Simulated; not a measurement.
This script for a relaxed scan of one distance of ClGaH2, SMILES [Cl][GaH2] with the program's Python interface holds a mistake.

The script, `relaxed_scan.py`:
```python
import dft
import numpy as np

BASIS = "def2-SVP"
FUNCTIONAL = "pbe"
CUTOFF = 500

GEOMETRY = """
Cl   -1.69310    0.40950   -0.78470
Ga    0.27020   -0.04550    0.09840
H     0.48400   -1.39430   -0.13010
H     0.99450    0.97010    0.79610
"""

molecule = dft.Crystal.molecule()
for line in GEOMETRY.strip().splitlines():
    symbol, *xyz = line.split()
    molecule = molecule.atom(symbol, [float(v) for v in xyz])

model = (
    molecule.calculation()
    .basis(gaussian=BASIS)
    .functional(FUNCTIONAL)
    .basis(CUTOFF)
)
symbols = [site.symbol for site in molecule.cartesian_sites]
pairs = [(0, 1), (1, 2), (1, 3)]
print("held (A)   E (eV)        ", "  ".join(f"{symbols[i]}{i}-{symbols[j]}{j}" for i, j in pairs))
for length in [2.02, 2.2, 2.38, 2.64, 2.97]:
    data = model.relax(constraints=[dft.DistanceConstraint((0, 1), at=length)], force_tolerance=0.02, max_steps=60).run(threads=1, backend="cpu").report
    xyz = np.array(data["positions_ang"])
    print(f"{length:6.2f} {data['free_energy_ev']:14.5f}  ", "  ".join(f"{np.linalg.norm(xyz[i] - xyz[j]):.3f}" for i, j in pairs))
```

```console
$ python relaxed_scan.py
held (A)   E (eV)         Cl0-Ga1  Ga1-H2  Ga1-H3
Traceback (most recent call last):
  File "relaxed_scan.py", line 30, in <module>
    data = model.relax(constraints=[dft.DistanceConstraint((0, 1), at=length)], force_tolerance=0.02, max_steps=60).run(threads=1, backend="cpu").report
           ~~~~~~~~~~~~~~~~~~~~~~~~~~~~~~~~~~~~~~~~~~~~~~~~~~~~~~~~~~~~~~~~~~~~~~~~~~~~~~~~~~~~~~~~~~~~~~~~~~~~~~~~~~~~~~~^^^^^^^^^^^^^^^^^^^^^^^^^^
  ...
dft.RefusalError: invalid value for `basis.gaussian`: such a run doesn't read basis.ecutwfc; remove what it names
$ echo $?
1
```
(Library frames cut from the traceback.)

Find the fault and give the corrected script.

The fault: a plane-wave cutoff beside a Gaussian basis. Mended:

```diff
--- before
+++ after
@@ -5,3 +5,2 @@
 FUNCTIONAL = "pbe"
-CUTOFF = 500
 
@@ -23,3 +22,2 @@
     .functional(FUNCTIONAL)
-    .basis(CUTOFF)
 )
```

After the fix:

```console
$ python relaxed_scan.py
held (A)   E (eV)         Cl0-Ga1  Ga1-H2  Ga1-H3
DeckWarning: relax.constraints: the input's atoms, or those drawn, lie off the distances that are held; a relaxation that starts there is brought onto them ahead of its first SCF, by positions alone, [...]
  2.02   -64910.10918   2.020  1.574  1.574
  2.20   -64910.31000   2.200  1.569  1.569
  2.38   -64910.08175   2.380  1.566  1.566
  2.64   -64909.45791   2.640  1.563  1.563
  2.97   -64908.58908   2.970  1.561  1.561
```
(Warnings from the package without file and line, shortened, repeats left out.)

Total energies depend on the basis set; only differences at equal settings carry meaning. The energies are electronic: no zero-point or thermal terms, and the basis set is short of its limit. The whole script took 20 s on 1 thread of AMD EPYC 9B14 (Zen 4), on a shared host, peak memory 0.19 GiB.
